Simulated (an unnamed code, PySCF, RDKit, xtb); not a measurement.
# CBr4: from the formula to a structure, part 2 of 2

Task: start from the formula CBr4, draw up candidate structures, narrow them down in stages, and characterise the one that lies lowest at 298.15 K.

xtb, the unnamed code and PySCF; isolated molecules. The steps go on from the part before.

### Step 12. Putting it together

Energies in kcal/mol from c244a; G adds the thermal terms to the CCSD(T)/def2-SVP + MP2/def2-TZVPP - MP2/def2-SVP energy.

| label | SMILES | spin | PBE0-D3(BJ)/pcseg-1 | HF/def2-SVP | MP2/def2-SVP | CCSD(T)/def2-SVP + MP2/def2-TZVPP - MP2/def2-SVP | G | share at equilibrium | T1 |
| --- | --- | --- | --- | --- | --- | --- | --- | --- | --- |
| c244a | BrC(Br)(Br)Br | singlet | 0.0 | 0.0 | 0.0 | 0.0 | 0.0 | 100.0 % | 0.007 |
| c542 | [Br][Br][C]([Br])[Br] ‡ | singlet | 39.9 | 60.7 | 43.5 | 40.6 | 37.3 | < 0.1 % | 0.016 |
| c542t | Br[C](Br)Br.[Br] | triplet | 47.7 | 24.0 | 56.3 | 55.0 | 50.3 | < 0.1 % | 0.011 |

‡ marks the bonded skeleton alone, with all bonds drawn single: no Lewis structure was assigned that passes a check against the bond lengths.

Lowest found: c244a, `BrC(Br)(Br)Br`, a singlet of point group Td. Bond lengths: C1–Br2 1.943 Å, C1–Br3 1.943 Å, C1–Br4 1.943 Å, C1–Br5 1.943 Å. Angles: Br2–C1–Br3 109.5°, Br2–C1–Br4 109.5°, Br2–C1–Br5 109.5°, Br3–C1–Br4 109.5°, Br3–C1–Br5 109.5°, Br4–C1–Br5 109.5°.

```xyz
5

C    -0.4107   -0.0751    2.7605
Br   -0.8856    0.8750    1.1332
Br   -1.9882   -0.2754    3.8775
Br    0.2879   -1.8305    2.3053
Br    0.9433    0.9304    3.7260
```

### Step 13. Density, orbitals and dipole (PBE0/def2-SVPD)

input.yaml reads:

```yaml
crystal:
  periodic: [false, false, false]
  atoms:
    - {symbol: C, position_ang: [-0.410657, -0.075118, 2.760501]}
    - {symbol: Br, position_ang: [-0.885553, 0.875003, 1.133175]}
    - {symbol: Br, position_ang: [-1.988214, -0.275412, 3.877478]}
    - {symbol: Br, position_ang: [0.287878, -1.830483, 2.305324]}
    - {symbol: Br, position_ang: [0.943260, 0.930420, 3.726029]}
basis:
  gaussian:
    orbitals: def2-SVPD
hamiltonian:
  xc: {name: PBE0}
output:
  forces: true
  orbitals: {seedname: orbitals}
```

Launch:

```
$ dft run input.yaml --threads 2 --pin off --max-ram 4350MiB --events-out events.jsonl --progress --plain --runs-dir runs
```

The log of the run, cut to the lines that bear on the results:

```text
Warning: RAYON_NUM_THREADS=2 ignored (pool sized by the plan → 2); use --threads N
Functional definition: PBE0
  name "PBE0"
[...]
1774 factors; integrals over basis functions are off by at most 3.2e-4 eV
[...]
mean field -281153.48780619 eV, -10332.2001041987 hartree, gradient 4.3e-5 eV, S^2 0.000000; 0 other end points of the search recorded, 0 dependent functions left out
[...]
reference -281153.48785471 eV, -10332.2001059818 hartree; 73, 73 occupied and 111, 111 virtual orbitals, 1774 factors
Total energy: -281153.48785471 eV, -10332.2001059818 hartree
Atom 0 at    -0.410657    -0.075118     2.760501 Å, force    -0.000002     0.000001    -0.000001 eV/Å
Atom 1 at    -0.885553     0.875003     1.133175 Å, force     0.042612    -0.085251     0.146015 eV/Å
Atom 2 at    -1.988214    -0.275412     3.877478 Å, force     0.141550     0.017971    -0.100222 eV/Å
Atom 3 at     0.287878    -1.830483     2.305324 Å, force    -0.062677     0.157501     0.040841 eV/Å
Atom 4 at     0.943260     0.930420     3.726029 Å, force    -0.121482    -0.090222    -0.086633 eV/Å
Dipole moment:     0.000000    -0.000000     0.000000 e Å
```

Run time: 10 s. Hardware: 2 threads of Arm Neoverse V2, shared host; peak memory 0.77 GiB.

### Step 14. Frequencies after a tight-binding relaxation (GFN2-xTB)

start.xyz reads:

```xyz
5
c244a
C     -0.410657    -0.075118     2.760501
Br    -0.885553     0.875003     1.133175
Br    -1.988214    -0.275412     3.877478
Br     0.287878    -1.830483     2.305324
Br     0.943260     0.930420     3.726029
```

Launch:

```
$ xtb start.xyz --gfn 2 --ohess tight
```

The log of the run, cut to the lines that bear on the results:

```text
* xtb version 6.7.1
[...]
          :  # basis functions                  44          :
[...]
          :  # electrons                        32          :
[...]
          :  Hamiltonian                  GFN2-xTB          :
[...]
          :  net charge                          0          :
          :  unpaired electrons                  0          :
[...]
   *** convergence criteria satisfied after 10 iterations ***
[...]
   *** GEOMETRY OPTIMIZATION CONVERGED AFTER 3 ITERATIONS ***
[...]
   *** convergence criteria satisfied after 3 iterations ***
[...]
         ::                     SUMMARY                     ::
         :::::::::::::::::::::::::::::::::::::::::::::::::::::
         :: total energy             -18.429102403177 Eh    ::
         :: gradient norm              0.000009887820 Eh/a0 ::
         :: HOMO-LUMO gap              3.304805357357 eV    ::
         ::.................................................::
         :: SCC energy               -18.449168557960 Eh    ::
         :: -> isotropic ES            0.009659718764 Eh    ::
         :: -> anisotropic ES          0.010788013033 Eh    ::
         :: -> anisotropic XC         -0.004085350982 Eh    ::
         :: -> dispersion             -0.007288038536 Eh    ::
         :: repulsion energy           0.020066154782 Eh    ::
         :: add. restraining           0.000000000000 Eh    ::
         :: total charge               0.000000000000 e     ::
         :::::::::::::::::::::::::::::::::::::::::::::::::::::
[...]
        16        2.0000           -0.4616442             -12.5620 (HOMO)
        17                         -0.3401949              -9.2572 (LUMO)
[...]
     #   Z          covCN         q      C6AA      α(0)
     1   6          3.660     0.216    17.454     5.995
     2  35          1.876    -0.054   186.522    22.021
     3  35          1.876    -0.054   186.522    22.021
     4  35          1.876    -0.054   186.522    22.021
     5  35          1.876    -0.054   186.522    22.021
[...]
          | TOTAL ENERGY              -18.429102403179 Eh   |
          | TOTAL ENTHALPY            -18.415106236278 Eh   |
          | TOTAL FREE ENERGY         -18.456939696326 Eh   |
          | GRADIENT NORM               0.000009874008 Eh/α |
[...]
```

### Step 15. Electronic excitations (TD-B3LYP/def2-SVPD)

An in-house driver calls PySCF's response routines at TD-B3LYP/def2-SVPD; it has no typed input.

The log of the run:

```text
coarse grid: 34512 points
cycle   1  E = -10333.4404452578  dE = -3.665e+00  |g| = 6.187e-01  |ddm| = 3.064e+00
cycle   2  E = -10332.9712943533  dE =  4.692e-01  |g| = 1.543e+00  |ddm| = 1.843e+00
cycle   3  E = -10333.5342783646  dE = -5.630e-01  |g| = 9.959e-02  |ddm| = 1.355e+00
cycle   4  E = -10333.5347522815  dE = -4.739e-04  |g| = 3.405e-02  |ddm| = 7.969e-02
cycle   5  E = -10333.5349832185  dE = -2.309e-04  |g| = 2.077e-03  |ddm| = 3.392e-02
cycle   6  E = -10333.5349841193  dE = -9.008e-07  |g| = 6.425e-04  |ddm| = 3.939e-03
final grid: 63504 points
cycle   7  E = -10333.5349216391  dE = -4.411e-08  |g| = 5.895e-04  |ddm| = 2.037e-03
cycle   8  E = -10333.5349216542  dE = -1.510e-08  |g| = 5.710e-04  |ddm| = 1.480e-03
cycle   9  E = -10333.5349217110  dE = -5.674e-08  |g| = 5.849e-05  |ddm| = 6.753e-04
cycle  10  E = -10333.5349217116  dE = -6.330e-10  |g| = 2.825e-05  |ddm| = 7.473e-05
converged SCF energy = -10333.5349217116

Static polarisability (au): isotropic 100.697, principal 100.696 100.697 100.697

Singlet excitations
state   eV       nm        f      main configurations
  1   4.0708    304.6   0.00000   H->L 0.94
  2   4.0708    304.6   0.00000   H-1->L 0.80, H-2->L 0.14
  3   4.0708    304.6   0.00000   H-2->L 0.82, H-1->L 0.16
  4   5.0131    247.3   0.01724   H-3->L 0.97
  5   5.0131    247.3   0.01724   H-4->L 0.95
  6   5.0131    247.3   0.01724   H-5->L 0.94
  7   5.4512    227.4   0.00000   H-7->L 0.33, H-6->L 0.21, H->L+1 0.13
  8   5.4512    227.4   0.00000   H-6->L 0.33, H-7->L 0.21, H-1->L+3 0.17

Triplet excitations (Tamm-Dancoff, eV): 3.7059 3.7059 3.7059
```

The roots found:

| excited state | energy (eV) | strength |
| --- | --- | --- |
| 1 | 4.071 | 0.0000 |
| 2 | 4.071 | 0.0000 |
| 3 | 4.071 | 0.0000 |
| 4 | 5.013 | 0.0172 |
| 5 | 5.013 | 0.0172 |
| 6 | 5.013 | 0.0172 |
| 7 | 5.451 | 0.0000 |
| 8 | 5.451 | 0.0000 |

### Step 16. NMR shieldings (GIAO PBE0/pcSseg-1)

An in-house driver calls PySCF's response routines at GIAO PBE0/pcSseg-1; it has no typed input.

The log of the run:

```text
coarse grid: 34512 points
cycle   1  E = -10332.2213851649  dE = -4.187e+00  |g| = 1.460e+00  |ddm| = 2.878e+00
cycle   2  E = -10331.8351084517  dE =  3.863e-01  |g| = 1.578e+00  |ddm| = 1.606e+00
cycle   3  E = -10332.1950964355  dE = -3.600e-01  |g| = 7.939e-01  |ddm| = 1.691e+00
cycle   4  E = -10332.3513731951  dE = -1.563e-01  |g| = 1.367e-01  |ddm| = 7.216e-01
cycle   5  E = -10332.3544182148  dE = -3.045e-03  |g| = 1.817e-02  |ddm| = 1.007e-01
cycle   6  E = -10332.3544694111  dE = -5.120e-05  |g| = 1.857e-03  |ddm| = 1.634e-02
cycle   7  E = -10332.3544701592  dE = -7.481e-07  |g| = 1.742e-04  |ddm| = 1.971e-03
final grid: 63504 points
cycle   8  E = -10332.3544151080  dE = -1.396e-08  |g| = 1.226e-04  |ddm| = 5.223e-04
cycle   9  E = -10332.3544151097  dE = -1.721e-09  |g| = 9.746e-05  |ddm| = 1.938e-04
cycle  10  E = -10332.3544151115  dE = -1.855e-09  |g| = 2.446e-05  |ddm| = 8.637e-05
cycle  11  E = -10332.3544151116  dE = -8.913e-11  |g| = 9.118e-06  |ddm| = 2.572e-05
converged SCF energy = -10332.3544151116

GIAO shielding tensors (ppm)
atom      isotropic    diamagn.    paramagn.     s11        s22        s33       span
  0 C       45.491     233.576    -188.085     45.490     45.491     45.491      0.001
  1 Br     783.525    3118.283   -2334.758   -133.777   -133.713   2618.065   2751.841
  2 Br     783.553    3118.111   -2334.558   -133.717   -133.694   2618.069   2751.786
  3 Br     783.552    3118.221   -2334.669   -133.722   -133.691   2618.068   2751.789
  4 Br     783.572    3118.148   -2334.575   -133.695   -133.657   2618.069   2751.764
```

Isotropic shieldings, averaged over atoms that the bond graph makes equivalent (absolute, not shifts; non-relativistic, which misses 10 ppm and more beside bromine and heavier atoms):

| atoms | shielding (ppm) |
| --- | --- |
| C1 | 45.5 |
| Br2, Br3, Br4, Br5 | 783.6 |

### Step 17. The cation at the same geometry (PBE0/def2-SVPD)

input.yaml, as its differences from that of step 13:

```diff
@@ -9,8 +9,5 @@
 basis:
-  gaussian:
-    orbitals: def2-SVPD
-hamiltonian:
-  xc: {name: PBE0}
-output:
-  forces: true
-  orbitals: {seedname: orbitals}
+  gaussian: {orbitals: def2-SVPD}
+total_charge: 1
+magnetization: {spin_polarized: true, initial_magnetization: 1}
+hamiltonian: {xc: pbe0}
```

Launch:

```
$ dft run input.yaml --threads 2 --pin off --max-ram 4350MiB --events-out events.jsonl --progress --plain --runs-dir runs
```

The log of the run, cut to the lines that bear on the results:

```text
Warning: RAYON_NUM_THREADS=2 ignored (pool sized by the plan → 2); use --threads N
Functional definition: PBE0
  name "PBE0"
[...]
1774 factors; integrals over basis functions are off by at most 3.2e-4 eV
[...]
mean field -281143.31586552 eV, -10331.8262922740 hartree, gradient 3.4e-6 eV, S^2 0.752994; 10 other end points of the search recorded, 0 dependent functions left out
reference -281143.31593990 eV, -10331.8262950075 hartree; 73, 72 occupied and 111, 112 virtual orbitals, 1774 factors
Total energy: -281143.31593990 eV, -10331.8262950075 hartree
```

Run time: 2 min. Hardware: 2 threads of Arm Neoverse V2, shared host; peak memory 1.3 GiB.

Difference from the parent: 10.17 eV.

### Step 18. The anion at the same geometry (PBE0/def2-SVPD)

input.yaml reads:

```yaml
crystal:
  periodic: [false, false, false]
  atoms:
    - symbol: C
      position_ang: [-0.410657, -0.075118, 2.760501]
    - symbol: Br
      position_ang: [-0.885553, 0.875003, 1.133175]
    - symbol: Br
      position_ang: [-1.988214, -0.275412, 3.877478]
    - symbol: Br
      position_ang: [0.287878, -1.830483, 2.305324]
    - symbol: Br
      position_ang: [0.943260, 0.930420, 3.726029]
basis:
  gaussian: {orbitals: def2-SVPD}
scf: {lower_state_search: off}
hamiltonian: {xc: {name: PBE0}}
total_charge: -1
magnetization: {spin_polarized: true, initial_magnetization: 1}
```

Launch:

```
$ dft run input.yaml --threads 2 --pin off --max-ram 4350MiB --events-out events.jsonl --progress --plain --runs-dir runs
```

The log of the run, cut to the lines that bear on the results:

```text
Warning: RAYON_NUM_THREADS=2 ignored (pool sized by the plan → 2); use --threads N
Functional definition: PBE0
  name "PBE0"
[...]
1774 factors; integrals over basis functions are off by at most 3.2e-4 eV
[...]
mean field -281154.59395844 eV, -10332.2407545442 hartree, gradient 3.4e-6 eV, S^2 0.751609; 0 other end points of the search recorded, 0 dependent functions left out
reference -281154.59399148 eV, -10332.2407557583 hartree; 74, 73 occupied and 110, 111 virtual orbitals, 1774 factors
Total energy: -281154.59399148 eV, -10332.2407557583 hartree
Checks for a lower state left out: stability, starts, cluster_reference, orbital_swaps, neighbouring_geometries, increment
```

Wall time 9 s (2 threads of Arm Neoverse V2, shared host); peak memory 0.86 GiB.

Parent less the species with the added electron: 1.11 eV.

### Step 19. The triplet at the same geometry (PBE0/def2-SVPD)

input.yaml reads:

```yaml
crystal:
  periodic: [false, false, false]
  atoms:
    - {symbol: C, position_ang: [-0.410657, -0.075118, 2.760501]}
    - {symbol: Br, position_ang: [-0.885553, 0.875003, 1.133175]}
    - {symbol: Br, position_ang: [-1.988214, -0.275412, 3.877478]}
    - {symbol: Br, position_ang: [0.287878, -1.830483, 2.305324]}
    - {symbol: Br, position_ang: [0.943260, 0.930420, 3.726029]}
basis:
  gaussian:
    orbitals: def2-SVPD
magnetization:
  spin_polarized: true
  initial_magnetization: 2
hamiltonian:
  xc: {name: PBE0}
```

Launch:

```
$ dft run input.yaml --threads 2 --pin off --max-ram 4350MiB --events-out events.jsonl --progress --plain --runs-dir runs
```

The log of the run:

```text
Warning: RAYON_NUM_THREADS=2 ignored (pool sized by the plan → 2); use --threads N
Functional definition: PBE0
  name "PBE0"
  parameter a = 0.25
  parameter kappa = 0.804
  parameter beta = 0.06672455060314922
  exchange = (1 - a)*pbe_x(kappa = kappa, mu = beta*pi^2/3) + a*exact_x
  correlation = pbe_c(beta = beta)
1774 factors; integrals over basis functions are off by at most 3.2e-4 eV
mean field evaluation 1: about -281149.0178 eV, gradient 8.1e0 eV
mean field evaluation 2: about -281148.3749 eV, gradient 1.2e1 eV
mean field evaluation 4: about -281149.3305 eV, gradient 7.3e-1 eV
mean field evaluation 8: about -281149.4673 eV, gradient 2.0e-1 eV
mean field evaluation 16: about -281149.4708 eV, gradient 1.8e-2 eV
mean field evaluation 32: about -281149.4708 eV, gradient 2.7e-2 eV
mean field evaluation 64: about -281149.4707 eV, gradient 5.5e-2 eV
mean field evaluation 96: about -281149.4708 eV, gradient 1.2e-3 eV
mean field evaluation 128: about -281149.4707 eV, gradient 1.9e-1 eV
```

Run time: 5 min. Hardware: 2 threads of Arm Neoverse V2, shared host.

The run was cut off at its time limit.

### Step 20. What came out

This closing draws on all 2 parts.

| quantity | value |
| --- | --- |
| lowest structure found | BrC(Br)(Br)Br, singlet, Td |
| next finalist | [Br][Br][C]([Br])[Br] ‡, singlet, 37.3 kcal/mol higher in G |
| share at equilibrium, among the finalists | 100.0 % |
| funnel | 7 starts, 6 minima at GFN2-xTB, 8 screening runs, 3 relaxed, 3 ranked |
| harmonic wavenumbers, lowest and highest (PBE0-D3(BJ)/pcseg-1) | 127 and 673 cm⁻¹ |
| rotational constants, same geometry | 0.02095 cm⁻¹ |
| dipole moment (PBE0/def2-SVPD) | 0.00 D |
| HOMO energy (PBE0/def2-SVPD) | -8.32 eV |
| LUMO energy (PBE0/def2-SVPD) | -2.71 eV |
| HOMO–LUMO gap (PBE0/def2-SVPD) | 5.61 eV |
| lowest excitation (TD-B3LYP/def2-SVPD) | 4.07 eV (f = 0.000) |
| lowest triplet excitation, same level, Tamm-Dancoff | 3.71 eV |
| vertical ionisation energy | 10.17 eV |
| vertical electron affinity | 1.11 eV |

`BrC(Br)(Br)Br` comes out lowest. The margin of 37.3 kcal/mol over the next finalist is beyond the usual error of the last level; it says nothing of structures that weren't ranked. PBE0-D3(BJ)/pcseg-1, HF/def2-SVP and MP2/def2-SVP already put its bonding pattern lowest among the structures in one piece. The search is not exhaustive (a finite list of starts, one conformer a finalist), so a lower isomer can't be ruled out.

‡ marks the bonded skeleton alone, with all bonds drawn single: no Lewis structure was assigned that passes a check against the bond lengths.
